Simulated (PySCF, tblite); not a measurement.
# C₇H₁₀AsN: geometry, infrared bands and NMR shifts

Wanted: the infrared bands and NMR shifts of C₇H₁₀AsN (`C#C[C@@H](C#N)CC[AsH]C`), by calculation.

Programs: tblite 0.8.0 and PySCF 2.14.0, with density-fitted response routines of our own. Each step states its level of theory. These are calculated values for one molecule in the gas phase, unless marked as measured. Atoms count from 0, in the outputs and in this text.

## (1) Starting geometry

19 atoms, charge 0, multiplicity 1; geometry from: force field or distance geometry start.

Bonds of the start (Å): C0–C1 1.22, C1–C2 1.45, C2–C3 1.48, C3–N4 1.15, C2–C5 1.52, C5–C6 1.50, C6–As7 1.97, As7–C8 1.99, C0–H9 1.07, C2–H10 1.11, C5–H11 1.13, C5–H12 1.11, C6–H13 1.11, C6–H14 1.11, As7–H15 1.54, C8–H16 1.12, C8–H17 1.10, C8–H18 1.10.

## (2) Relaxing the molecule with GFN2-xTB

The job: settings as JSON, then the geometry in Å.

```
{"job": {"kind": "relax", "xc": "GFN2-xTB", "basis": "xTB"}, "charge": 0, "multiplicity": 1}
C      3.834100     1.424100     0.881400
C      2.788000     1.003500     0.415900
C      1.555200     0.486100    -0.147600
C      1.897200    -0.425500    -1.267000
N      2.163300    -1.169500    -2.104000
C      0.782600    -0.319800     0.886100
C     -0.507400    -0.874700     0.368100
As    -1.764100     0.512600    -0.233000
C     -3.592800    -0.045200     0.322700
H      4.737100     1.805000     1.311700
H      0.942500     1.288000    -0.612200
H      0.668700     0.239500     1.857700
H      1.437300    -1.188600     1.127300
H     -0.347600    -1.550600    -0.497500
H     -0.997300    -1.415900     1.208200
H     -1.732900     0.698700    -1.759800
H     -3.982400    -0.837400    -0.360100
H     -4.271900     0.824300     0.279500
H     -3.619600    -0.445400     1.345400
```

Launch:

```console
> OMP_NUM_THREADS=1 python probes_run.py task.json out
```

The driver reads the jobs from task.json and runs them one after another.

Log:

```text
step      E/eV     max force
  0    -686.22373    3.132
  1    -686.37409    5.706
  2    -686.59098    2.086
  3    -686.72202    1.123
  4    -686.79177    2.174
  5    -686.80068    3.309
  6    -686.86490    0.737
  7    -686.89445    0.569
  8    -686.94033    1.048
  9    -686.95628    0.665
 10    -686.97565    0.287
 11    -686.98461    0.468
 12    -686.99410    0.363
 13    -686.99975    0.266
 14    -687.00596    0.255
 15    -687.01165    0.352
 16    -687.01597    0.267
 17    -687.01820    0.085
 18    -687.01957    0.118
 19    -687.02095    0.178
 20    -687.02241    0.143
 21    -687.02397    0.103
 22    -687.02592    0.128
 23    -687.02859    0.250
 24    -687.03179    0.299
 25    -687.03465    0.196
 26    -687.03655    0.099
 27    -687.03789    0.129
 28    -687.03921    0.156
 29    -687.04051    0.137
 30    -687.04178    0.089
 31    -687.04308    0.086
 32    -687.04443    0.135
 33    -687.04569    0.117
 34    -687.04680    0.089
 35    -687.04786    0.107
 36    -687.04902    0.134
 37    -687.05032    0.143
 38    -687.05161    0.098
 39    -687.05284    0.096
 40    -687.05418    0.105
 41    -687.05576    0.149
 42    -687.05729    0.119
 43    -687.05841    0.087
 44    -687.05914    0.077
 45    -687.05975    0.106
 46    -687.06062    0.113
 47    -687.06196    0.106
 48    -687.06312    0.086
 49    -687.06410    0.117
 50    -687.06514    0.122
 51    -687.06611    0.094
 52    -687.06679    0.064
 53    -687.06727    0.085
 54    -687.06771    0.079
 55    -687.06811    0.052
 56    -687.06840    0.066
 57    -687.06863    0.038
 58    -687.06884    0.047
 59    -687.06916    0.054
 60    -687.06964    0.089
 61    -687.07027    0.095
 62    -687.07084    0.066
 63    -687.07128    0.046
 64    -687.07169    0.047
 65    -687.07216    0.075
 66    -687.07268    0.080
 67    -687.07312    0.050
 68    -687.07338    0.034
 69    -687.07353    0.028
 70    -687.07368    0.049
 71    -687.07385    0.042
 72    -687.07409    0.038
 73    -687.07439    0.056
 74    -687.07468    0.061
 75    -687.07513    0.051
 76    -687.07582    0.058
 77    -687.07674    0.063
 78    -687.07768    0.096
 79    -687.07852    0.098
 80    -687.07940    0.075
 81    -687.08060    0.093
 82    -687.08213    0.116
 83    -687.08377    0.121
 84    -687.08539    0.128
 85    -687.08703    0.095
 86    -687.08847    0.107
 87    -687.08916    0.147
 88    -687.09045    0.075
 89    -687.09109    0.057
 90    -687.09146    0.062
 91    -687.09178    0.056
 92    -687.09212    0.057
 93    -687.09246    0.041
 94    -687.09269    0.039
 95    -687.09285    0.040
 96    -687.09301    0.033
 97    -687.09326    0.038
 98    -687.09361    0.040
 99    -687.09400    0.058
100    -687.09432    0.062
101    -687.09461    0.057
102    -687.09494    0.063
103    -687.09531    0.043
104    -687.09564    0.069
105    -687.09585    0.115
106    -687.09598    0.163
107    -687.09621    0.047
108    -687.09643    0.048
109    -687.09658    0.063
110    -687.09669    0.085
111    -687.09681    0.031
112    -687.09696    0.045
113    -687.09704    0.049
114    -687.09716    0.048
115    -687.09728    0.037
116    -687.09747    0.055
117    -687.09769    0.054
118    -687.09787    0.037
119    -687.09798    0.027
120    -687.09808    0.035
121    -687.09820    0.040
122    -687.09833    0.037
123    -687.09847    0.041
124    -687.09862    0.035
125    -687.09877    0.039
126    -687.09889    0.031
127    -687.09900    0.027
128    -687.09909    0.024
129    -687.09915    0.019
130    -687.09919    0.024
131    -687.09926    0.026
132    -687.09934    0.031
133    -687.09946    0.036
134    -687.09960    0.039
135    -687.09976    0.044
136    -687.09991    0.037
137    -687.10005    0.033
138    -687.10015    0.031
139    -687.10023    0.038
140    -687.10032    0.041
141    -687.10038    0.024
142    -687.10042    0.015
143    -687.10044    0.012
144    -687.10045    0.009
```

Along the way: (not every step is listed)

| step | energy from step 0 (eV) | largest force (eV/Å) |
| --- | --- | --- |
| 0 | 0.0000 | 3.1316 |
| 1 | -0.1504 | 5.7056 |
| 2 | -0.3672 | 2.0857 |
| 3 | -0.4983 | 1.1226 |
| 4 | -0.5680 | 2.1737 |
| 5 | -0.5770 | 3.3088 |
| 6 | -0.6412 | 0.7367 |
| 7 | -0.6707 | 0.5693 |
| 8 | -0.7166 | 1.0484 |
| 21 | -0.8002 | 0.1026 |
| 34 | -0.8231 | 0.0888 |
| 47 | -0.8382 | 0.1059 |
| 60 | -0.8459 | 0.0885 |
| 73 | -0.8507 | 0.0556 |
| 86 | -0.8647 | 0.1066 |
| 99 | -0.8703 | 0.0579 |
| 112 | -0.8732 | 0.0446 |
| 125 | -0.8750 | 0.0395 |
| 138 | -0.8764 | 0.0313 |
| 139 | -0.8765 | 0.0380 |
| 140 | -0.8766 | 0.0411 |
| 141 | -0.8766 | 0.0244 |
| 142 | -0.8767 | 0.0146 |
| 143 | -0.8767 | 0.0121 |
| 144 | -0.8767 | 0.0086 |

Close pairs (by a distance rule), those that changed most:

| bond | before (Å) | after (Å) | change (Å) |
| --- | --- | --- | --- |
| C2–C3 | 1.484 | 1.448 | -0.036 |
| C5–H11 | 1.127 | 1.095 | -0.032 |
| C6–As7 | 1.966 | 1.995 | +0.029 |
| As7–H15 | 1.538 | 1.510 | -0.028 |
| C5–C6 | 1.497 | 1.524 | +0.028 |
| C8–H16 | 1.116 | 1.089 | -0.027 |
| As7–C8 | 1.991 | 1.967 | -0.024 |
| C0–C1 | 1.220 | 1.196 | -0.024 |

The final coordinates are the input of the step that follows.

## (3) Harmonic vibrations with GFN2-xTB

The job: settings as JSON, then the geometry in Å.

```
{"job": {"kind": "ir", "xc": "GFN2-xTB", "basis": "xTB"}, "charge": 0, "multiplicity": 1}
C      3.983558     1.135604     0.559678
C      2.845046     0.889810     0.287724
C      1.471997     0.547089    -0.044800
C      1.472472    -0.215858    -1.275587
N      1.475773    -0.838719    -2.233760
C      0.801000    -0.262242     1.081808
C     -0.615888    -0.682266     0.708094
As    -1.820179     0.835881     0.235002
C     -3.415627    -0.276011    -0.059601
H      4.976545     1.371015     0.801651
H      0.894329     1.471915    -0.213006
H      0.781989     0.362705     1.980203
H      1.411825    -1.144878     1.297550
H     -0.590398    -1.397174    -0.118889
H     -1.067827    -1.190936     1.566432
H     -1.432582     0.863246    -1.224423
H     -3.172271    -1.164146    -0.640478
H     -4.182596     0.290727    -0.585843
H     -3.826968    -0.586510     0.901111
```

Log:

```text
mode    cm-1     km/mol
  1      32.2      2.50
  2      51.5      1.81
  3      75.1      0.04
  4     112.9      2.48
  5     145.3      3.38
  6     156.6      0.82
  7     166.1      0.67
  8     187.1      0.92
  9     234.7      0.58
 10     323.0      1.95
 11     350.2      4.79
 12     454.3      1.86
 13     530.0     32.62
 14     542.5      7.27
 15     569.3     15.33
 16     579.2     58.48
 17     658.6      7.75
 18     661.3     17.52
 19     666.3     22.30
 20     685.4      5.60
 21     791.8     49.46
 22     815.0     30.14
 23     882.6     24.35
 24     903.0     70.60
 25     966.1      3.73
 26    1015.6      6.72
 27    1038.5      5.53
 28    1093.5      1.13
 29    1110.2      3.88
 30    1164.6      2.03
 31    1219.8      5.20
 32    1239.9      5.80
 33    1273.7      4.17
 34    1315.1      2.36
 35    1328.5      3.47
 36    1449.8      2.84
 37    1457.5      0.30
 38    1464.1      3.17
 39    1479.7      1.12
 40    1879.4    751.50
 41    2290.8     12.17
 42    2405.9    163.17
 43    2828.8     31.19
 44    2919.9     46.37
 45    2939.5     14.12
 46    2946.7     59.06
 47    2958.0     40.72
 48    2981.1     40.71
 49    2989.5     23.48
 50    2994.9     32.55
 51    3400.1      9.32
```

The strongest bands and the atoms that carry them (share of the mass-weighted mode):

| cm⁻¹ | km/mol | atoms |
| --- | --- | --- |
| 579 | 58.5 | C8 64 %, As7 16 % |
| 792 | 49.5 | H15 29 %, C2 10 % |
| 903 | 70.6 | H15 39 %, H18 25 %, C8 15 %, H16 14 % |
| 1879 | 751.5 | H15 99 % |
| 2406 | 163.2 | C3 59 %, N4 40 % |
| 2920 | 46.4 | H14 81 % |
| 2947 | 59.1 | H11 41 %, H12 25 %, H13 24 % |
| 2958 | 40.7 | H12 53 %, H11 41 % |

## (4) NMR shieldings: PBE0/pcSseg-1

The job, as its differences from that of step 3:

```diff
@@ -1,2 +1,2 @@
-{"job": {"kind": "ir", "xc": "GFN2-xTB", "basis": "xTB"}, "charge": 0, "multiplicity": 1}
+{"job": {"kind": "nmr", "xc": "PBE0", "basis": "pcSseg-1"}, "charge": 0, "multiplicity": 1}
 C      3.983558     1.135604     0.559678
```

With the program's defaults for keys left out, this is: GIAO PBE0/pcSseg-1 NMR shielding, non-relativistic, gas phase.

Log:

```text
coarse grid: 73432 points
cycle   1  E = -2562.2481585784  dE =  2.340e-01  |g| = 8.834e-01  |ddm| = 4.245e+00
cycle   2  E = -2562.0764448463  dE =  1.717e-01  |g| = 1.168e+00  |ddm| = 1.464e+00
cycle   3  E = -2562.2985906499  dE = -2.221e-01  |g| = 4.606e-01  |ddm| = 1.120e+00
cycle   4  E = -2562.3428455885  dE = -4.425e-02  |g| = 9.691e-02  |ddm| = 3.426e-01
cycle   5  E = -2562.3445433007  dE = -1.698e-03  |g| = 3.303e-02  |ddm| = 9.914e-02
cycle   6  E = -2562.3447879255  dE = -2.446e-04  |g| = 1.193e-02  |ddm| = 3.130e-02
cycle   7  E = -2562.3448210642  dE = -3.314e-05  |g| = 2.732e-03  |ddm| = 1.118e-02
cycle   8  E = -2562.3448228833  dE = -1.819e-06  |g| = 6.166e-04  |ddm| = 3.104e-03
final grid: 156248 points
cycle   9  E = -2562.3448555795  dE = -1.424e-08  |g| = 7.862e-04  |ddm| = 3.884e-03
cycle  10  E = -2562.3448553288  dE =  2.507e-07  |g| = 1.331e-03  |ddm| = 1.879e-03
cycle  11  E = -2562.3448557005  dE = -3.717e-07  |g| = 3.251e-04  |ddm| = 1.121e-03
cycle  12  E = -2562.3448557241  dE = -2.364e-08  |g| = 2.911e-05  |ddm| = 2.494e-04
cycle  13  E = -2562.3448557243  dE = -2.119e-10  |g| = 7.996e-06  |ddm| = 3.617e-05
converged SCF energy = -2562.3448557243

GIAO shielding tensors (ppm)
atom      isotropic    diamagn.    paramagn.     s11        s22        s33       span
  0 C      107.409     255.971    -148.561     35.280     37.896    249.052    213.772
  1 C      103.927     254.073    -150.146      2.131     10.835    298.815    296.684
  2 C      163.975     245.100     -81.125    150.925    165.860    175.140     24.215
  3 C       65.267     261.836    -196.569    -50.133    -47.376    293.310    343.443
  4 N      -34.048     339.610    -373.657   -200.424   -195.702    293.984    494.408
  5 C      149.419     245.332     -95.912    133.233    152.101    162.923     29.690
  6 C      161.141     250.217     -89.076    135.570    164.508    183.346     47.776
  7 As    1573.812    2875.941   -1302.129   1462.142   1603.805   1655.488    193.347
  8 C      181.140     247.135     -65.996    168.398    183.051    191.969     23.571
  9 H       29.959      32.972      -3.013     24.708     24.746     40.421     15.713
 10 H       28.506      27.922       0.583     22.992     29.586     32.939      9.947
 11 H       29.613      30.031      -0.418     24.808     29.538     34.493      9.684
 12 H       29.375      29.878      -0.503     24.242     28.495     35.388     11.147
 13 H       29.126      33.259      -4.133     24.686     28.330     34.362      9.676
 14 H       30.333      31.801      -1.468     23.813     30.172     37.014     13.201
 15 H       28.014      31.442      -3.428     20.309     26.051     37.683     17.374
 16 H       30.285      29.989       0.296     24.108     28.726     38.022     13.915
 17 H       30.658      27.544       3.113     24.923     27.026     40.024     15.101
 18 H       30.847      28.536       2.310     25.687     27.892     38.961     13.274
```

It took 58 s on 1 thread of Arm Neoverse V2, shared host; peak memory 1 GiB.

The references, computed at this level on geometries of the same kind, shield at (ppm): 1H TMS 31.72, 13C TMS 186.9, 15N NH3 267.7, 75As AsH3 1989. Their shielding less the atom's gives the shift. The references are single molecules in the gas phase, so shifts against H2O, NH3, PH3, H3PO4 or CFCl3 are not on the usual liquid scales and can be off by tens of ppm. Shifts against hydride references such as AlH4− lie on their own scale. Atoms listed in one row are averaged.

| atoms | environment | σ (ppm) | δ (ppm) |
| --- | --- | --- | --- |
| C3 | nitrile carbon | 65.3 | 121.7 |
| C1 | alkyne carbon | 103.9 | 83.0 |
| C0 | terminal alkyne carbon | 107.4 | 79.5 |
| C5 | sp3 CH2 | 149.4 | 37.5 |
| C6 | sp3 CH2 bonded to As | 161.1 | 25.8 |
| C2 | sp3 CH α to a nitrile | 164.0 | 23.0 |
| C8 | methyl carbon bonded to As | 181.1 | 5.8 |
| H15 | hydrogen on an arsenic bonded to 2 C | 28.01 | 3.70 |
| H10 | hydrogen on an sp3 CH α to a nitrile | 28.51 | 3.21 |
| H13 | hydrogen on an sp3 CH2 bonded to As | 29.13 | 2.59 |
| H12 | hydrogen on an sp3 CH2 | 29.37 | 2.34 |
| H11 | hydrogen on an sp3 CH2 | 29.61 | 2.10 |
| H9 | hydrogen on a terminal alkyne carbon | 29.96 | 1.76 |
| H14 | hydrogen on an sp3 CH2 bonded to As | 30.33 | 1.38 |
| H16, H17, H18 | hydrogen on a methyl carbon bonded to As | 30.60 | 1.12 |
| N4 | nitrile nitrogen | -34.0 | 301.8 |
| As7 | arsenic bonded to 2 C, H | 1574 | 415 |

The run also stored atomic charges by several schemes (e):

| atoms | Mulliken | IAO | Hirshfeld | ESP fit |
| --- | --- | --- | --- | --- |
| C0 | -0.36 | -0.22 | -0.10 | -0.41 |
| C1 | 0.35 | -0.03 | -0.03 | -0.05 |
| C2 | -0.36 | -0.15 | 0.01 | 0.19 |
| C3 | 0.16 | 0.15 | 0.09 | 0.34 |
| N4 | -0.24 | -0.24 | -0.22 | -0.46 |
| C5 | -0.10 | -0.23 | -0.06 | -0.36 |
| C6 | -0.39 | -0.44 | -0.12 | -0.03 |
| As7 | 0.02 | 0.34 | 0.17 | -0.20 |
| C8 | -0.42 | -0.60 | -0.17 | -0.11 |

Mayer bond orders: C0–C1 2.49, C1–C2 1.03, C2–C3 0.97, C3–N4 3.04, C2–C5 0.99, C5–C6 1.05, C6–As7 0.97, As7–C8 1.04.

Orbitals, density, ELF and potential are computed afterwards from the orbital file.

Frontier orbitals at PBE0/pcSseg-1, with the share of their density that lies nearest to each atom:

| orbital | energy (eV) | lies on |
| --- | --- | --- |
| HOMO | -7.21 | As7 62 %; H15 9 %; C6 8 % |
| LUMO | -0.02 | H10 18 %; As7 17 %; N4 7 % |

ELF in a plane through or near 7 of the atoms.

Ten even steps from '0' (0.00) to '9' (1.00):
```
0000000000000000000000000000
0000000000000000000000000000
0000000000000000000000000000
0000000000000000000000000000
0000000000067100000000000000
0000000000299500000011000000
0000002320399701100399300000
0001434650099513210699600000
0009996875155337634799300000
0009992556676137228566100000
0008992826526014118248600000
0002566867556004545589810000
0000025651242009981169700000
0000013310111009991014100000
0000000000011007980000000000
0000000000010000520000000000
0000000000000000000000000000
0000000000000000000000000000
0000000000000000000000000000
0000000000000000000000000000
```
The map spans 15.5 Å across and 9.7 Å up, centred on the molecule. Atoms in the plane (x, y in Å): C0 (-4.1, 0.1), C1 (-3.0, -0.1), C2 (-1.5, -0.3), C8 (3.4, -0.1), H9 (-5.2, 0.2), H11 (-0.9, 1.7), H18 (3.8, 0.9).

log10 of the density (e/Å³) in the same plane.

Ten even steps from ' ' (-4.0) to '@' (1.1):
```
                                                        
                                                        
                                                        
                    ..::::::....                        
            ......::--======--::::::........            
        ..::::::::--==++**++======--::::----::          
      ..----========++##%%**++++++======++++--..        
    ..--==++++++++++++##%%##******++++**##**==::        
    ::==**########****######**####****##%%##++--..      
    ::++##%%@@%%%%########****########%%%%##++--..      
    ::==**##%%%%@@%%%%@@##++++########%%%%##++--..      
    ..--++**##########%%##++++**####**######++--..      
      ::--==++++**++**##**++++**##**++++****==--..      
      ..::--========++++++====**##**========--::        
          ..::::----======----==++==--::::::..          
            ......::--==------------::......            
                  ..::::::::........                    
                    ......                              
                                                        
                                                        
```
The map spans 15.5 Å across and 9.7 Å up, centred on the molecule. Atoms in the plane (x, y in Å): C0 (-4.1, 0.1), C1 (-3.0, -0.1), C2 (-1.5, -0.3), C8 (3.4, -0.1), H9 (-5.2, 0.2), H11 (-0.9, 1.7), H18 (3.8, 0.9).

On the surface of density 0.002 e/bohr³ the electrostatic potential runs from -1.72 V near N4 to 1.56 V near H9.

## (5) What came out

| quantity | value |
| --- | --- |
| strongest single infrared mode (GFN2-xTB) | 1879 cm⁻¹, 752 km/mol |
| zero-point energy (GFN2-xTB) | 89.7 kcal/mol |
| 13C shifts against TMS (PBE0/pcSseg-1) | 121.7, 83.0, 79.5, 37.5, 25.8, 23.0, 5.8 ppm |
| 1H shifts against TMS (PBE0/pcSseg-1, means over atoms taken as alike) | 3.70, 3.21, 2.59, 2.34, 2.10, 1.76, 1.38, 1.12 ppm |
| 15N shifts against NH3 (PBE0/pcSseg-1) | 301.8 ppm |
| 75As shifts against AsH3 (PBE0/pcSseg-1) | 415 ppm |
| surface potential, least and greatest | -1.72 V and 1.56 V |

**Reading.** Relaxing lowered the energy by 0.877 eV in 144 steps; the close pair that moved most is C2–C3, from 1.484 to 1.448 Å. No mode is imaginary among the 51: a minimum at this level. The strongest single mode, at 1879 cm⁻¹, moves mainly H15. GFN2-xTB is a fitted tight-binding method: band positions and strengths are rough. Its intensities can rank the bands wrongly. C3 (nitrile carbon) lies farthest downfield among carbon, at 121.7 ppm; C≡N carbons fall here, among the sp2 signals but without a proton. At PBE0/pcSseg-1: Shielding is most anisotropic at N4 (span 494 ppm, paramagnetic term -374 ppm). Spin-orbit coupling is left out, which matters for shieldings and couplings at and beside the heavy atoms.
